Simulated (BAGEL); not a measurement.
# ZnCl2 (SMILES [Cl][Zn][Cl]) at HF/def2-SVPD (density fitting with qzvpp-jkfit)

Aim: the vertical electron affinity of ZnCl2 at HF/def2-SVPD (density fitting with qzvpp-jkfit), from 2 runs. 

The results are computed with BAGEL 1.2.2.

2 further runs of the same task are left out: 2 that didn't finish.

## Step 1: The structure to begin with

ZnCl2: 3 atoms, total charge 0, spin state singlet. SMILES: `[Cl][Zn][Cl]`. Geometry: a GFN2-xTB relaxation, a rough one for these elements and not checked as a minimum.

Bond lengths: Zn1–Cl2 2.145 Å, Zn1–Cl3 2.146 Å. Angles: Cl2–Zn1–Cl3 178.1°.

## Step 2: A single-point energy at HF/def2-SVPD (density fitting with qzvpp-jkfit)

File calc.json:

```json
{ "bagel" : [

{
  "title" : "molecule",
  "basis" : "def2-svpd.json",
  "df_basis" : "qzvpp-jkfit",
  "angstrom" : true,
  "geometry" : [
    { "atom" : "Zn", "xyz" : [      -0.020200,      -0.011640,       0.000100 ] },
    { "atom" : "Cl", "xyz" : [      -0.007360,      -0.015790,       2.144600 ] },
    { "atom" : "Cl", "xyz" : [       0.027560,       0.027430,      -2.144700 ] }
  ]
},

{
  "title" : "hf"
},

{
  "title" : "print",
  "file" : "orbitals.molden",
  "orbitals" : true
}

]}
```

The basis set def2-SVPD is read from a file made from the Basis Set Exchange's data (not shown).

Launch:

```
$ BAGEL_NUM_THREADS=1 BAGEL calc.json > calc.out
```

The program printed:

```text
* using 1 threads per process

  ===============================================================
  ===============================================================

  *** Geometry ***

  { "atom" : "Zn", "xyz" : [     -0.038172,     -0.021996,      0.000189 ] },
  { "atom" : "Cl", "xyz" : [     -0.013908,     -0.029839,      4.052707 ] },
  { "atom" : "Cl", "xyz" : [      0.052081,      0.051835,     -4.052896 ] },

  Number of auxiliary basis functions:      520

  Since a DF basis is specified, we compute 2- and 3-index integrals:
    o Being stored without compression. Storage requirement is 0.032 GB

  Number of basis functions:       88
  Number of electrons      :       64

    * METHOD: MOLECULE                             0.24

  *** RHF ***

  === Nuclear Repulsion ===
   287.2746115609

      * DIIS with orbital gradients will be used.

  === RHF iteration (def2-svpd.json) ===
      0      -2696.32774226          0.00971696           0.12
      1      -2696.39783556          0.00514338           0.11
      2      -2696.41510987          0.00093828           0.11
      3      -2696.41573876          0.00038199           0.11
      4      -2696.41586410          0.00004121           0.11
      5      -2696.41586695          0.00000962           0.11
      6      -2696.41586710          0.00000204           0.11
      7      -2696.41586710          0.00000059           0.11
      8      -2696.41586710          0.00000017           0.11
      9      -2696.41586710          0.00000007           0.11
     10      -2696.41586710          0.00000002           0.11
     11      -2696.41586710          0.00000001           0.11
    * SCF iteration converged.

    * Permanent dipole moment:
           (    0.053090,     0.030598,    -0.001248) a.u.

    * METHOD: HF                                   1.60

    * METHOD: PRINT                                0.01

  ===============================================================
```

Run time: 2 s. Hardware: 1 thread of Arm Neoverse V2, shared host; peak memory 0.13 GiB.

## Step 3: The doublet anion, same level

File calc.json:

```json
{ "bagel": [

{
  "title": "molecule",
  "basis": "def2-svpd.json",
  "df_basis": "qzvpp-jkfit",
  "angstrom": "true",
  "geometry": [
    { "atom": "Zn", "xyz": [      -0.020200,      -0.011640,       0.000100 ] },
    { "atom": "Cl", "xyz": [      -0.007360,      -0.015790,       2.144600 ] },
    { "atom": "Cl", "xyz": [       0.027560,       0.027430,      -2.144700 ] }
  ]
},

{ "title": "uhf", "charge": -1, "nopen": 1 },

{ "title": "print", "file": "orbitals.molden", "orbitals": "true" }

]}
```

The basis set def2-SVPD is read from a file made from the Basis Set Exchange's data (not shown).

Launch:

```
$ BAGEL_NUM_THREADS=1 BAGEL calc.json > calc.out
```

The program printed:

```text
* using 1 threads per process

  ===============================================================
  ===============================================================

  *** Geometry ***

  { "atom" : "Zn", "xyz" : [     -0.038172,     -0.021996,      0.000189 ] },
  { "atom" : "Cl", "xyz" : [     -0.013908,     -0.029839,      4.052707 ] },
  { "atom" : "Cl", "xyz" : [      0.052081,      0.051835,     -4.052896 ] },

  Number of auxiliary basis functions:      520

  Since a DF basis is specified, we compute 2- and 3-index integrals:
    o Being stored without compression. Storage requirement is 0.032 GB

  Number of basis functions:       88
  Number of electrons      :       64

    * METHOD: MOLECULE                             0.24

  *** Open-shell HF ***

  === Nuclear Repulsion ===
   287.2746115609

      * DIIS with orbital gradients will be used.

  === UHF iteration (def2-svpd.json) ===
      0      -2696.30015351          0.01725192           0.24
      1      -2696.38530527          0.00797810           0.24
      2      -2696.39898999          0.00425460           0.24
      3      -2696.40274952          0.00077026           0.24
      4      -2696.40317309          0.00039170           0.24
      5      -2696.40345910          0.00012419           0.24
      6      -2696.40352271          0.00007027           0.24
      7      -2696.40353794          0.00005601           0.24
      8      -2696.40355362          0.00004196           0.24
      9      -2696.40356671          0.00001666           0.24
     10      -2696.40356851          0.00000680           0.24
     11      -2696.40356859          0.00000330           0.23
     12      -2696.40356861          0.00000047           0.23
     13      -2696.40356861          0.00000020           0.23
     14      -2696.40356861          0.00000008           0.23
     15      -2696.40356861          0.00000004           0.23
     16      -2696.40356861          0.00000003           0.23
     17      -2696.40356861          0.00000002           0.23
     18      -2696.40356861          0.00000001           0.24
     19      -2696.40356861          0.00000000           0.25
    * SCF iteration converged.

    * S^2 (UHF) is 0.7540

    * Permanent dipole moment:
           (   -0.259256,    -0.149355,    -0.005766) a.u.

    * METHOD: UHF                                  4.99

    * METHOD: PRINT                                0.01

  ===============================================================
```

Run time: 5.4 s. Hardware: 1 thread of Arm Neoverse V2, shared host; peak memory 0.13 GiB.

## Step 4: Outcome

Level: HF/def2-SVPD (density fitting with qzvpp-jkfit).

```
                                         quantity           value
                      singlet ZnCl2: total energy  -2696.41587 Eh
                     singlet ZnCl2: dipole moment          0.16 D
                       singlet ZnCl2: HOMO energy       -12.44 eV
                       singlet ZnCl2: LUMO energy         0.60 eV
                     singlet ZnCl2: HOMO–LUMO gap        13.04 eV
                      doublet anion: total energy  -2696.40357 Eh
                              doublet anion: ⟨S²⟩           0.754
vertical electron affinity (to the doublet anion)       -0.335 eV
```

In words: The anion lies 0.33 eV (32.3 kJ/mol) above the neutral: the electron isn't bound at this level, and such a value depends on the basis. Hartree–Fock misses the correlation that binds many anions.
